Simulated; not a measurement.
Debugging an active-space calculation of CH3CuS, SMILES C[S][Cu] (unnamed code through its Python package).

`cas_ch3cus.py`:
```python
import dft as az


def main() -> None:
    geometry_ang = [
        ("C", [-0.4136, 0.3875, -0.3675]),
        ("S", [0.3062, -1.0898, 0.2407]),
        ("Cu", [1.932, -1.6075, 1.6208]),
        ("H", [-1.207, 0.1818, -1.0841]),
        ("H", [0.2995, 1.0362, -0.9266]),
        ("H", [-0.875, 1.0278, 0.4705]),
    ]
    geometry = az.Crystal.molecule()
    for symbol, xyz in geometry_ang:
        geometry = geometry.atom(symbol, xyz)

    job = geometry.calculation()
    job = job.basis(gaussian="def2-SVP")
    job = job.correlation(active_electrons=6, active_orbitals=6)
    for method in [None]:
        report = (job if method is None else job.correlation(method)).report
        space = report["configurations"]
        state = space["states"][0]
        print(method or "casscf", f"total {report['free_energy_ev'] / 27.211386246:.6f} Ha, active-space state {state['energy']['hartree']:.6f} Ha, mean field {report['reference_energy_ev'] / 27.211386246:.6f} Ha")
        print("  determinants", state["n_determinants"], " natural occupations", [round(n, 3) for n in space["natural_occupations"]])


if __name__ == "__main__":
    main()
```

Running `python cas_ch3cus.py` prints:
```text
Traceback (most recent call last):
  File "cas_ch3cus.py", line 29, in <module>
    main()
    ~~~~^^
  File "cas_ch3cus.py", line 21, in main
    report = (job if method is None else job.correlation(method)).report
             ^^^^^^^^^^^^^^^^^^^^^^^^^^^^^^^^^^^^^^^^^^^^^^^^^^^^^^^^^^^
AttributeError: 'Calculation' object has no attribute 'report'
```

What is wrong, and how is it mended?

The fault: the calculation is never run. The change:

```diff
--- before
+++ after
@@ -20,3 +20,3 @@
     for method in [None]:
-        report = (job if method is None else job.correlation(method)).report
+        report = (job if method is None else job.correlation(method)).run(threads=1).report
         space = report["configurations"]
```

The mended script runs so:

```console
$ python cas_ch3cus.py
casscf total -2075.741561 Ha, active-space state -2075.741561 Ha, mean field -2075.682147 Ha
  determinants 400  natural occupations [1.98, 1.978, 1.975, 0.024, 0.022, 0.021]
```

Caveats:
- Total energies depend on the basis set; only differences at equal settings carry meaning.
- The geometry is a force-field or estimated start, not a minimum of this method, and the basis set is short of its limit. The active space starts as a window about the frontier orbitals and is then optimised, not chosen by chemistry.
- Finished in 5.8 s on 1 thread of Arm Neoverse V1, with other jobs on the host, peak memory 0.25 GiB.
